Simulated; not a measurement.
# SnBi3: candidate structures

Aim: relax 2 candidate structures of SnBi3 by the same steps and rank them by energy.

Program: an electronic-structure code. Level of theory: DFT r2SCAN, scalar-relativistic, plane waves, PAW. These are calculated values, not measurements.

### 1 The structure to begin with

It takes space group Pm-3m (No. 221, cubic). The conventional cell has a = 4.963 Å, b = 4.963 Å, c = 4.963 Å, α = 90.00°, β = 90.00°, γ = 90.00°. Sn (site symmetry m-3m) has 12 Bi at 3.51 Å as nearest neighbours. Bi (site symmetry 4/mmm) has 4 Sn at 3.51 Å and 8 Bi at 3.51 Å as nearest neighbours.

Coordinates:

```cif
data_structure
_symmetry_space_group_name_H-M 'P 1'
_symmetry_Int_Tables_number 1
_cell_length_a 4.9625
_cell_length_b 4.9625
_cell_length_c 4.9625
_cell_angle_alpha 90.000
_cell_angle_beta 90.000
_cell_angle_gamma 90.000
_cell_volume 122.21
loop_
_atom_site_label
_atom_site_type_symbol
_atom_site_fract_x
_atom_site_fract_y
_atom_site_fract_z
_atom_site_occupancy
Sn1 Sn 0.00000 0.00000 0.00000 1
Bi1 Bi 0.00000 0.50000 0.50000 1
Bi2 Bi 0.50000 0.00000 0.50000 1
Bi3 Bi 0.50000 0.50000 0.00000 1
```

This is candidate A: Cu3Au (L1_2) type (Pm-3m, No. 221).

### 2 Quick check of gap, pressure and forces (candidate A)

Input file input.yaml:

```yaml
crystal:
  lattice:
    - [4.9625181341, 0.0, 0.0]
    - [0.0, 4.9625181341, 0.0]
    - [0.0, 0.0, 4.9625181341]
  atoms:
    - { symbol: Sn, position: [0.0, 0.0, 0.0] }
    - { symbol: Bi, position: [0.0, 0.5, 0.5] }
    - { symbol: Bi, position: [0.5, 0.0, 0.5] }
    - { symbol: Bi, position: [0.5, 0.5, 0.0] }
basis:
  ecutwfc: 500
kpoints:
  mp_grid: { grid: [4, 4, 4] }
hamiltonian:
  xc: r2scan
scf:
  occupations: { method: gaussian, width: 0.1 }
  lower_state_search: "off"
output:
  forces: true
  stress: true
  eigenvalues: true
```

Started as:

```bash
$ dft run input.yaml --threads 1 --pin off --max-ram 3072MiB --backend cpu --events-out ev --progress --plain --runs-dir out
```

Log (excerpt; [...] marks lines left out):

```text
[...]
SCF converged after 7 iterations
Free energy (F): -43270.642503 eV
[...]
E sigma→0 (E₀):  -43270.637150 eV
Entropy (-TS):   -0.010707 eV (-2.677 meV/atom)
Fermi energy:    11.276483 eV
[...]
--- Forces (eV/Å), atoms counted from 1 ---
  atom   1  Sn    -0.00000000     0.00000000     0.00000000
  atom   2  Bi     0.00000000    -0.00000000    -0.00000000
  atom   3  Bi     0.00000000    -0.00000000    -0.00000000
  atom   4  Bi     0.00000000     0.00000000    -0.00000000
[...]
--- Stress (GPa, compression-positive) ---
        0.575169       0.000000       0.000000
        0.000000       0.575169       0.000000
        0.000000       0.000000       0.575169
  P = ⅓ Tr σ = 0.5752 GPa (5.752 kbar)
--- Band table (eV; the first three rows and the last of 10) ---
[...]
```

Run time: 9.5 s. Hardware: 1 thread of Arm Neoverse V1, shared host; peak memory 0.65 GiB.

Read-out: pressure 0.6 GPa, largest force 0.00 eV/Å, gap on this mesh none (metal). The gap decides the next run's mesh: 10×10×10 points.

### 3 Full relaxation (candidate A)

Edit input.yaml of step 2 so:

```diff
@@ -13,3 +13,3 @@
 kpoints:
-  mp_grid: { grid: [4, 4, 4] }
+  mp_grid: { grid: [10, 10, 10] }
 hamiltonian:
@@ -18,3 +18,2 @@
   occupations: { method: gaussian, width: 0.1 }
-  lower_state_search: "off"
 output:
@@ -23 +22,10 @@
   eigenvalues: true
+  write_density: true
+  write_potential: true
+  elf: true
+  volumetric_format: npy
+relax:
+  adjacent_minimum: "off"
+  f_tol: 0.01
+  max_steps: 80
+  cell: { stress_tol: 0.05 }
```

Started as:

```bash
$ dft run input.yaml --threads 1 --pin off --max-ram 3072MiB --backend cpu --events-out ev --progress --plain --runs-dir out
```

Log:

```text
Warning: RAYON_NUM_THREADS=1 ignored (pool sized by the plan → 1); use --threads N
Engine: dft, aarch64-unknown-linux-gnu
Pseudopotentials: kind: paw
Pseudopotential: Sn, paw, valence charge 14, recommended cutoff 500 eV (meta_gga), Sn.paw
Pseudopotential: Bi, paw, valence charge 15, recommended cutoff 500 eV (meta_gga), Bi.paw
Functional definition: r2SCAN
  parameter k0 = 0.174
  parameter k1 = 0.065
  parameter a1 = 4.9479
  exchange = r2scan_x(k0 = k0, k1 = k1, a1 = a1)
  correlation = r2scan_c
Crystal: 4 atoms, lattice volume = 122.210 Å³
Basis set: ecut = 500 eV, 3071 PW (Γ), exchange–correlation on 160×160×160 points (64 copies of the dense FFT grid, shifted against one another)
Bands: 36, of which v1, the nominal top of the filled ones, is band 30 counted from 1 (29 counted from 0)
Symmetry: 48 space group operations
Space group: Pm-3m (ITA 221), of the structure as read, at distance tolerance 5.0e-5 Å
k-points: 56 of 1000
Non-local potential: Sn, projectors of the file, l = 0: 2, l = 1: 2, l = 2: 2, l = 3: 2
Non-local potential: Bi, projectors of the file, l = 0: 2, l = 1: 2, l = 2: 2, l = 3: 2
PAW form: soft (Blöchl's): semilocal exchange-correlation on the pseudo side does not see the compensation charge
PAW frozen core: Sn, regenerated for the run's functional (the file was generated under x = pbe(κ = 0.804, μ = 0.2195149727645171), c = pbe(β = 0.06672455060314922))
PAW frozen core: Bi, regenerated for the run's functional (the file was generated under x = pbe(κ = 0.804, μ = 0.2195149727645171), c = pbe(β = 0.06672455060314922))
PAW one-centre angular grid: Sn, 590 points (default); XC on 249 of its mesh's 2787 points in the sphere
PAW one-centre angular grid: Bi, 590 points (default); XC on 160 Gauss nodes
Initial density: superposition of atomic densities (neutral atoms: chi_scale 0, normalization atom), corrected by the library's trained network
Initial wavefunctions: pseudopotential atomic-orbital guess
Functional: x = r2scan, c = r2scan; τ floored in thin density (d = 2e-4 eV/Å³)
SCF iter   1: F=—  HF=-43270.679623 eV  |F-HF|=—  |Δ(HF+E_count)|=         —  Δρ=3.70e-3  dr2=1.54e-2  dr2_τ=5.64e-4  ethr=1.77e-3  ⟨swp⟩=7.1  Hψ=8293  notcnv=0
preconditioner: auto → Kerker (q_TF=auto, 2.416 Å⁻¹)  [metal: Δε(μ)=0.046 eV  Ē_g=20.237 eV  σ=0.100 eV  W_gap=0.25  n_scr=26 (ndim 8)  ℏωp=25.8 eV  f_vac=0.000  D(μ)=2.56/eV (n_scr^D=18)]
SCF iter   2: F=—  HF=-43270.694232 eV  |F-HF|=—  |Δ(HF+E_count)|=   1.46e-2  Δρ=2.02e-3  dr2=6.10e-3  dr2_τ=1.37e-4  ethr=2.61e-5  ⟨swp⟩=2.9  Hψ=4212  notcnv=0  defer=7
SCF iter   3: F=—  HF=-43270.695644 eV  |F-HF|=—  |Δ(HF+E_count)|=   1.41e-3  Δρ=5.58e-4  dr2=7.07e-4  dr2_τ=7.26e-6  ethr=1.03e-5  ⟨swp⟩=2.3  Hψ=2781  notcnv=0  defer=7
SCF iter   4: F=—  HF=-43270.696017 eV  |F-HF|=—  |Δ(HF+E_count)|=   3.73e-4  Δρ=2.10e-4  dr2=7.24e-5  dr2_τ=5.81e-7  ethr=1.20e-6  ⟨swp⟩=2.0  Hψ=2487  notcnv=0  defer=7
SCF iter   5: F=—  HF=-43270.696062 eV  |F-HF|=—  |Δ(HF+E_count)|=   4.48e-5  Δρ=6.05e-5  dr2=8.18e-6  dr2_τ=1.06e-7  ethr=1.23e-7  ⟨swp⟩=2.0  Hψ=2748  notcnv=0  defer=7
SCF iter   6: F=—  HF=-43270.696065 eV  |F-HF|=—  |Δ(HF+E_count)|=   3.66e-6  Δρ=2.31e-5  dr2=8.84e-7  dr2_τ=1.45e-8  ethr=1.39e-8  ⟨swp⟩=3.0  Hψ=3733  notcnv=0  defer=7
SCF iter   7: F=-43270.696065 eV  HF=-43270.696065 eV  |F-HF|=1.86e-8  |Δ(HF+E_count)|=   1.99e-7  Δρ=3.35e-6  dr2=3.09e-8  dr2_τ=6.05e-10  ethr=1.69e-10  ⟨swp⟩=13.2  Hψ=15652  notcnv=0
SCF 1 converged in 7 iterations: F = -43270.696065 eV  dr2 = 3.09e-8
relax step   1: F+E_penalty+E_count = -43270.69606542 eV  Δ(F+E_penalty+E_count) = +0.000e0 eV  max|allowed force component| = 9.818e-29 eV/Å  Δτ_max = 0.0000 Å  P = +0.161 GPa  Ω = 122.210 Å³  (7 SCF iters, dr2 threshold 1.00e-7 eV, accepted)
Crystal: 4 atoms, lattice volume = 122.736 Å³
Basis set: ecut = 500 eV, 3119 PW (Γ), exchange–correlation on 160×160×160 points (64 copies of the dense FFT grid, shifted against one another)
Initial density: handed on by an earlier stage of this run
Initial wavefunctions: those handed on with the density
iter 1 solved again at ethr=5.26e-8 eV; its pass at ethr=3.10e-3 eV (dr2=3.10e-5 eV) is discarded
SCF iter   1: F=—  HF=-43270.694952 eV  |F-HF|=—  |Δ(HF+E_count)|=         —  Δρ=6.62e-5  dr2=1.44e-5  dr2_τ=3.75e-4  ethr=5.26e-8  ⟨swp⟩=3.0  Hψ=10043  notcnv=0
preconditioner: auto → Kerker (q_TF=auto, 2.415 Å⁻¹)  [metal: Δε(μ)=0.048 eV  Ē_g=20.151 eV  σ=0.100 eV  W_gap=0.26  n_scr=26 (ndim 8)  ℏωp=25.7 eV  f_vac=0.000  D(μ)=2.58/eV (n_scr^D=18)]
SCF iter   2: F=—  HF=-43270.696152 eV  |F-HF|=—  |Δ(HF+E_count)|=   1.20e-3  Δρ=3.16e-5  dr2=3.65e-6  dr2_τ=7.85e-8  ethr=2.44e-8  ⟨swp⟩=2.0  Hψ=3688  notcnv=0
SCF iter   3: F=—  HF=-43270.696152 eV  |F-HF|=—  |Δ(HF+E_count)|=   4.97e-7  Δρ=1.43e-5  dr2=8.08e-7  dr2_τ=2.35e-8  ethr=6.19e-9  ⟨swp⟩=2.0  Hψ=2547  notcnv=0
SCF iter   4: F=-43270.696152 eV  HF=-43270.696152 eV  |F-HF|=5.06e-8  |Δ(HF+E_count)|=   6.64e-8  Δρ=3.60e-6  dr2=2.20e-8  dr2_τ=1.17e-9  ethr=1.10e-10  ⟨swp⟩=9.3  Hψ=15056  notcnv=0
SCF 2 converged in 4 iterations: F = -43270.696152 eV  dr2 = 2.20e-8
relax step   2: F+E_penalty+E_count = -43270.69615221 eV  Δ(F+E_penalty+E_count) = -8.679e-5 eV  max|allowed force component| = 1.657e-29 eV/Å  Δτ_max = 0.0000 Å  P = -0.064 GPa  Ω = 122.736 Å³  energy of the carried Pulay correction = -7.059e-5 eV  (4 SCF iters, dr2 threshold 6.47e-8 eV, accepted)
Crystal: 4 atoms, lattice volume = 122.586 Å³
iter 1 solved again at ethr=4.16e-9 eV; its pass at ethr=3.10e-3 eV (dr2=2.45e-6 eV) is discarded
SCF iter   1: F=—  HF=-43270.696106 eV  |F-HF|=—  |Δ(HF+E_count)|=         —  Δρ=1.75e-5  dr2=1.04e-6  dr2_τ=3.04e-5  ethr=4.16e-9  ⟨swp⟩=3.0  Hψ=10002  notcnv=0
preconditioner: auto → Kerker (q_TF=auto, 2.415 Å⁻¹)  [metal: Δε(μ)=0.049 eV  Ē_g=20.158 eV  σ=0.100 eV  W_gap=0.26  n_scr=26 (ndim 8)  ℏωp=25.8 eV  f_vac=0.000  D(μ)=2.58/eV (n_scr^D=18)]
SCF iter   2: F=—  HF=-43270.696203 eV  |F-HF|=—  |Δ(HF+E_count)|=   9.69e-5  Δρ=8.35e-6  dr2=2.34e-7  dr2_τ=6.11e-9  ethr=1.77e-9  ⟨swp⟩=2.0  Hψ=3688  notcnv=0
SCF iter   3: F=—  HF=-43270.696203 eV  |F-HF|=—  |Δ(HF+E_count)|=   8.90e-8  Δρ=3.68e-6  dr2=5.41e-8  dr2_τ=1.71e-9  ethr=3.96e-10  ⟨swp⟩=2.0  Hψ=2549  notcnv=0
SCF iter   4: F=-43270.696203 eV  HF=-43270.696203 eV  |F-HF|=2.68e-9  |Δ(HF+E_count)|=  4.44e-10  Δρ=9.92e-7  dr2=2.16e-9  dr2_τ=1.01e-10  ethr=1.74e-11  ⟨swp⟩=7.0  Hψ=12447  notcnv=0
SCF 3 converged in 4 iterations: F = -43270.696203 eV  dr2 = 2.16e-9
relax step   3: F+E_penalty+E_count = -43270.69620276 eV  Δ(F+E_penalty+E_count) = -5.055e-5 eV  max|allowed force component| = 1.805e-29 eV/Å  Δτ_max = 0.0000 Å  P = -0.001 GPa  Ω = 122.586 Å³  energy of the carried Pulay correction = -5.046e-5 eV  (4 SCF iters, dr2 threshold 1.02e-8 eV, accepted)
Initial wavefunctions: pseudopotential atomic-orbital guess (no wavefunctions were taken with the density)
iter 1 solved again at ethr=2.40e-8 eV; its pass at ethr=3.10e-3 eV (dr2=1.42e-5 eV) is discarded
SCF iter   1: F=—  HF=-43270.695240 eV  |F-HF|=—  |Δ(HF+E_count)|=         —  Δρ=2.05e-4  dr2=9.53e-7  dr2_τ=1.35e-8  ethr=2.40e-8  ⟨swp⟩=4.3  Hψ=14921  notcnv=0
preconditioner: auto → Kerker (q_TF=auto, 2.415 Å⁻¹)  [metal: Δε(μ)=0.049 eV  Ē_g=20.157 eV  σ=0.100 eV  W_gap=0.26  n_scr=26 (ndim 8)  ℏωp=25.8 eV  f_vac=0.000  D(μ)=2.58/eV (n_scr^D=18)]
SCF iter   2: F=—  HF=-43270.695985 eV  |F-HF|=—  |Δ(HF+E_count)|=   7.44e-4  Δρ=1.04e-4  dr2=2.29e-7  dr2_τ=2.74e-6  ethr=1.62e-9  ⟨swp⟩=2.5  Hψ=3649  notcnv=0
SCF iter   3: F=—  HF=-43270.696252 eV  |F-HF|=—  |Δ(HF+E_count)|=   2.67e-4  Δρ=4.90e-6  dr2=3.07e-9  dr2_τ=5.36e-9  ethr=3.88e-10  ⟨swp⟩=2.2  Hψ=3682  notcnv=0
SCF iter   4: F=—  HF=-43270.696252 eV  |F-HF|=—  |Δ(HF+E_count)|=   6.00e-7  Δρ=7.34e-7  dr2=7.69e-10  dr2_τ=1.00e-11  ethr=5.21e-12  ⟨swp⟩=2.2  Hψ=3698  notcnv=0
SCF iter   5: F=—  HF=-43270.696252 eV  |F-HF|=—  |Δ(HF+E_count)|=   3.45e-9  Δρ=2.27e-7  dr2=9.00e-11  dr2_τ=1.15e-12  ethr=1.30e-12  ⟨swp⟩=2.0  Hψ=2568  notcnv=0
SCF iter   6: F=-43270.696252 eV  HF=-43270.696252 eV  |F-HF|=0.00e0  |Δ(HF+E_count)|=  2.76e-10  Δρ=6.39e-8  dr2=5.40e-12  dr2_τ=5.08e-14  ethr=1.00e-12  ⟨swp⟩=7.3  Hψ=10010  notcnv=0
SCF 4 converged in 6 iterations: F = -43270.696252 eV  dr2 = 5.40e-12
relax step   4: F+E_penalty+E_count = -43270.69625244 eV  Δ(F+E_penalty+E_count) = -4.968e-5 eV  max|allowed force component| = 2.468e-29 eV/Å  Δτ_max = 0.0000 Å  P = -0.000 GPa  Ω = 122.586 Å³  stress off target by 4.44e-5 GPa  SCF on the basis re-selected at this cell (its energy is not comparable with the rows above)  (6 SCF iters)
basis re-selected at this cell: Δ(F+E_penalty+E_count) = -4.968e-5 eV, ΔP = +0.001 GPa vs the last step (what re-selecting the basis moved, of the pressure what is left beyond the Pulay correction that the steps carried, after the strain that the cell walked since its last selection, with what the two solves' SCF thresholds leave and, on support functions, any second-order correction that the steps lacked; it is no measure of the basis error at this ecutwfc). This SCF's stress stands 4.44e-5 GPa from its target on what of the cell is left free (relax.cell.stress_tol is 5.00e-2 GPa) and its largest allowed force component is 2.47e-29 eV/Å (relax.f_tol is 1.00e-2 eV/Å): within both
SCF converged after 6 iterations
Free energy (F): -43270.696252 eV
Harris-Foulkes:  -43270.696252 eV  (|F-HF|=0.00e0)
Internal energy: -43270.683330 eV  (E = F + TS)
E sigma→0 (E₀):  -43270.689791 eV
Entropy (-TS):   -0.012922 eV (-3.231 meV/atom)
Fermi energy:    11.405089 eV
--- Per-component energies (eV) ---
  E_band       = -380.600052
  E_kinetic    = 1087.627170
  E_local      = -5077.039869  (includes V_loc(G=0)·N_el)
  E_nonlocal   = 1650.245179
  E_hartree    = 1869.608394
  E_xc         = -797.226003
  E_vxc        = -574.343859  (∫ρ·V_xc dr)
  E_paw        = -36221.908607  (= ΣΔE_a)
  E_vpaw       = -1245.888765  (= ΣTr[D̂ρ^β])
  E_aug_tail   = -0.000811  (compensation charges beyond the density's cutoff)
  E_vtau       = 39.584131  (kinetic-family band-sum trace: ∫τ·v_τ [+ j·A + Jᵃ·Aᵃ] dr)
  E_ewald      = -5785.350745
  E_core_change = 3.361961  (= ΣΔE_core)
  E_smearing   = -0.012922  (= −TS)
  E_closure    = 0.000000  (closes the sum)
  Σ components = -43270.696252   (vs F -43270.696252, Δ=0.00e0)
--- Forces (eV/Å), atoms counted from 1 ---
  atom   1  Sn     0.00000000     0.00000000     0.00000000
  atom   2  Bi     0.00000000     0.00000000    -0.00000000
  atom   3  Bi    -0.00000000     0.00000000    -0.00000000
  atom   4  Bi    -0.00000000    -0.00000000     0.00000000
  max |Σ_I F_I| component: 3.27e-29 eV/Å
--- Stress (GPa, compression-positive) ---
       -0.000044       0.000000       0.000000
        0.000000      -0.000044       0.000000
        0.000000       0.000000      -0.000044
  P = ⅓ Tr σ = -0.0000 GPa (-0.000 kbar)
--- Band table (eV; the first three rows and the last of 56) ---
  k-point 0: bands = ["-12.6046", "-12.6046", "-12.6046", "-12.5861", "-12.5035", "-12.5035", "-12.4551", "-12.4551", "-12.4551", "-12.4471", "-12.4471", "-12.3704", "-12.3650", "-12.3650", "-12.3650", "-11.1476", "-11.1476", "-11.1414", "-11.1414", "-11.1414", "-2.4922", "1.4571", "1.4571", "5.0837", "6.7792", "6.7792", "6.7792", "11.7984", "11.7984", "11.7984", "12.2932", "12.2932", "12.2932", "16.0055", "16.0055", "16.3168"]
  k-point 1: bands = ["-12.6038", "-12.5990", "-12.5990", "-12.5829", "-12.5031", "-12.5005", "-12.4558", "-12.4548", "-12.4548", "-12.4498", "-12.4469", "-12.3730", "-12.3709", "-12.3709", "-12.3650", "-11.1478", "-11.1476", "-11.1423", "-11.1423", "-11.1414", "-2.4340", "1.2947", "1.4651", "4.8963", "6.8546", "6.8546", "7.2378", "11.5798", "11.6218", "11.6218", "12.0515", "12.2397", "12.2397", "16.1476", "16.4077", "16.6337"]
  k-point 2: bands = ["-12.6019", "-12.5829", "-12.5829", "-12.5738", "-12.5018", "-12.4919", "-12.4577", "-12.4577", "-12.4540", "-12.4540", "-12.4465", "-12.3879", "-12.3879", "-12.3807", "-12.3650", "-11.1482", "-11.1475", "-11.1446", "-11.1446", "-11.1415", "-2.2615", "0.8627", "1.4863", "4.6520", "7.0787", "7.0787", "8.2306", "10.9931", "10.9931", "11.1160", "11.5504", "12.3824", "12.3824", "15.7777", "16.2073", "16.2073"]
  k-point 55: bands = ["-12.5490", "-12.5490", "-12.5490", "-12.5314", "-12.5314", "-12.5314", "-12.5171", "-12.4569", "-12.4569", "-12.4569", "-12.4333", "-12.4333", "-12.3750", "-12.3750", "-12.3750", "-11.1496", "-11.1496", "-11.1496", "-11.1427", "-11.1427", "0.2114", "0.2114", "0.2114", "4.1549", "5.7038", "6.0604", "6.0604", "6.0604", "14.9397", "14.9397", "15.0487", "15.0487", "15.0487", "15.8750", "15.8750", "15.8750"]
--- Relaxed structure (3 steps of the walk, 3 accepted, 1 SCFs on fresh bases) ---
  F+E_penalty+E_count = -43270.69625244 eV   max|allowed force component| = 2.468e-29 eV/Å   (the final SCF, on the basis selected at the relaxed cell)
  cell:  # Å, volume = 122.5856 Å³
    - [4.967598038019785, 9.99326930779054e-34, 0.0]
    - [9.99326930779054e-34, 4.967598038019785, 0.0]
    - [0.0, 0.0, 4.967598038019785]
  atoms:
    - { symbol: Sn, position: [3.0319944998318404e-37, 3.410993812933805e-37, -2.021329666994548e-37] }
    - { symbol: Bi, position: [-9.095983501576588e-37, 0.5, 0.5] }
    - { symbol: Bi, position: [0.5, -1.6423303541555394e-37, 0.5] }
    - { symbol: Bi, position: [0.5, 0.5, -3.0319945003300446e-37] }
```

Run time: 2.7 min. Hardware: 1 thread of Arm Neoverse V1, shared host; peak memory 0.8 GiB.

Relaxation path:

```csv
step,E - E(step 1) (eV/cell),largest force component (eV/Å),pressure (GPa),volume (Å³)
1,0.0000,0.0000,0.16,122.21
2,-0.0001,0.0000,-0.06,122.74
3,-0.0001,0.0000,0.00,122.59
4,-0.0002,0.0000,0.00,122.59
```

Step 1 is the start. Step 4 repeats the geometry before it on a plane-wave basis chosen anew for that cell, so its energy need not be comparable with the rows above.

|  | before | after | change |
| --- | --- | --- | --- |
| a (Å) | 4.963 | 4.968 | +0.1 % |
| b (Å) | 4.963 | 4.968 | +0.1 % |
| c (Å) | 4.963 | 4.968 | +0.1 % |
| volume (Å³/atom) | 30.55 | 30.65 | +0.3 % |
| shortest distance (Å) | 3.509 | 3.513 | +0.1 % |
| space group (0.01 Å) | Pm-3m | Pm-3m | same |

The run keeps the 48 symmetry operations of the start, so it could not have lowered the symmetry.

Density in a lattice plane of the grid's cell (edges 4.97 and 4.97 Å, at 0.000 of the third edge), which holds Sn and Bi.

Ten even steps from ' ' (0.04 e/Å³) to '@' (16.55 e/Å³):
```
##**--..                                  ..--**
--::..                                      ..::
..                                              
                                                
                                                
                                                
                      ......                    
                  ....::::::....                
                  ..::--==--::..                
                  ::--======--::                
                  ..::--==--::..                
                  ....::::::....                
                      ......                    
                                                
                                                
                                                
..                                              
--::..                                      ..::
##**--..                                  ..--**
@@%%==..                                  ..==%%
```
Columns run along the first of these edges and rows up along the second, over one cell in 24 and 20 even steps from the bottom left corner. Atoms in the plane (fractional): Sn at (0.00, 1.00), Bi at (0.50, 0.50).

ELF in the same plane.

Values, 12 rows by 12 columns:
```
0.03 0.14 0.34 0.35 0.21 0.11 0.10 0.11 0.21 0.35 0.34 0.14
0.32 0.34 0.34 0.32 0.22 0.24 0.27 0.24 0.22 0.32 0.34 0.34
0.35 0.35 0.32 0.27 0.35 0.41 0.42 0.41 0.35 0.27 0.32 0.35
0.23 0.21 0.22 0.35 0.42 0.44 0.43 0.44 0.42 0.35 0.22 0.21
0.08 0.11 0.24 0.41 0.44 0.27 0.14 0.27 0.44 0.41 0.24 0.11
0.07 0.10 0.27 0.42 0.43 0.14 0.25 0.14 0.43 0.42 0.27 0.10
0.08 0.11 0.24 0.41 0.44 0.27 0.14 0.27 0.44 0.41 0.24 0.11
0.23 0.21 0.22 0.35 0.42 0.44 0.43 0.44 0.42 0.35 0.22 0.21
0.35 0.35 0.32 0.27 0.35 0.41 0.42 0.41 0.35 0.27 0.32 0.35
0.32 0.34 0.34 0.32 0.22 0.24 0.27 0.24 0.22 0.32 0.34 0.34
0.03 0.14 0.34 0.35 0.21 0.11 0.10 0.11 0.21 0.35 0.34 0.14
0.00 0.03 0.32 0.35 0.23 0.08 0.07 0.08 0.23 0.35 0.32 0.03
```
Columns run along the first of these edges and rows up along the second, over one cell in 12 and 12 even steps from the bottom left corner. Atoms in the plane (fractional): Sn at (0.00, 1.00), Bi at (0.50, 0.50).

Both are smooth fields of the valence electrons: close to the nuclei they are not physical.

### 4 Candidate B: A15 type (Pm-3n, No. 223)

The structure is cubic, space group Pm-3n (No. 223). Conventional cell: a = 6.314 Å, b = 6.314 Å, c = 6.314 Å, α = 90.00°, β = 90.00°, γ = 90.00°. Around Sn (site symmetry m-3) lie 12 Bi at 3.53 Å. Around Bi (site symmetry -4m2) lie 2 Bi at 3.16 Å and 4 Sn at 3.53 Å.

```xyz
8
Lattice="6.3138 0.0000 0.0000 0.0000 6.3138 0.0000 0.0000 0.0000 6.3138" Properties=species:S:1:pos:R:3 pbc="T T T"
Sn    0.0000    0.0000    0.0000
Sn    3.1569    3.1569    3.1569
Bi    0.0000    3.1569    1.5784
Bi    0.0000    3.1569    4.7353
Bi    1.5784    0.0000    3.1569
Bi    4.7353    0.0000    3.1569
Bi    3.1569    4.7353    0.0000
Bi    3.1569    1.5784    0.0000
```

### 5 A first look at the start (candidate B)

Input file input.yaml:

```yaml
crystal:
  lattice:
    - [6.3137913085, 0.0, 0.0]
    - [0.0, 6.3137913085, 0.0]
    - [0.0, 0.0, 6.3137913085]
  atoms:
    - { symbol: Sn, position: [0.0, 0.0, 0.0] }
    - { symbol: Sn, position: [0.5, 0.5, 0.5] }
    - { symbol: Bi, position: [0.0, 0.5, 0.25] }
    - { symbol: Bi, position: [0.0, 0.5, 0.75] }
    - { symbol: Bi, position: [0.25, 0.0, 0.5] }
    - { symbol: Bi, position: [0.75, 0.0, 0.5] }
    - { symbol: Bi, position: [0.5, 0.75, 0.0] }
    - { symbol: Bi, position: [0.5, 0.25, 0.0] }
basis:
  ecutwfc: 500
kpoints:
  mp_grid: { grid: [4, 4, 4] }
hamiltonian:
  xc: r2scan
scf:
  occupations: { method: gaussian, width: 0.1 }
  lower_state_search: "off"
output:
  forces: true
  stress: true
  eigenvalues: true
```

Started as:

```bash
$ dft run input.yaml --threads 1 --pin off --max-ram 3072MiB --backend cpu --events-out ev --progress --plain --runs-dir out
```

Log (excerpt; [...] marks lines left out):

```text
[...]
SCF converged after 7 iterations
Free energy (F): -86540.751680 eV
[...]
E sigma→0 (E₀):  -86540.734195 eV
Entropy (-TS):   -0.034970 eV (-4.371 meV/atom)
Fermi energy:    10.887475 eV
[...]
--- Forces (eV/Å), atoms counted from 1 ---
  atom   1  Sn     0.00000000    -0.00000000    -0.00000000
  atom   2  Sn     0.00000000    -0.00000000     0.00000000
  atom   3  Bi     0.00000000     0.00000000    -0.00000000
  atom   4  Bi     0.00000000     0.00000000    -0.00000000
  atom   5  Bi    -0.00000000     0.00000000     0.00000000
  atom   6  Bi    -0.00000000    -0.00000000     0.00000000
  atom   7  Bi    -0.00000000    -0.00000000     0.00000000
  atom   8  Bi     0.00000000     0.00000000     0.00000000
[...]
--- Stress (GPa, compression-positive) ---
       -0.206324       0.000000       0.000000
        0.000000      -0.206324       0.000000
        0.000000       0.000000      -0.206324
  P = ⅓ Tr σ = -0.2063 GPa (-2.063 kbar)
--- Band table (eV; the first three rows and the last of 10) ---
[...]
```

Run time: 27 s. Hardware: 1 thread of Arm Neoverse V1, shared host; peak memory 1 GiB.

From the probe: pressure -0.2 GPa, largest force 0.00 eV/Å, gap on this mesh none (metal). By this gap the next run takes a mesh of 6×6×6.

(Part 1 of 2 ends here.)
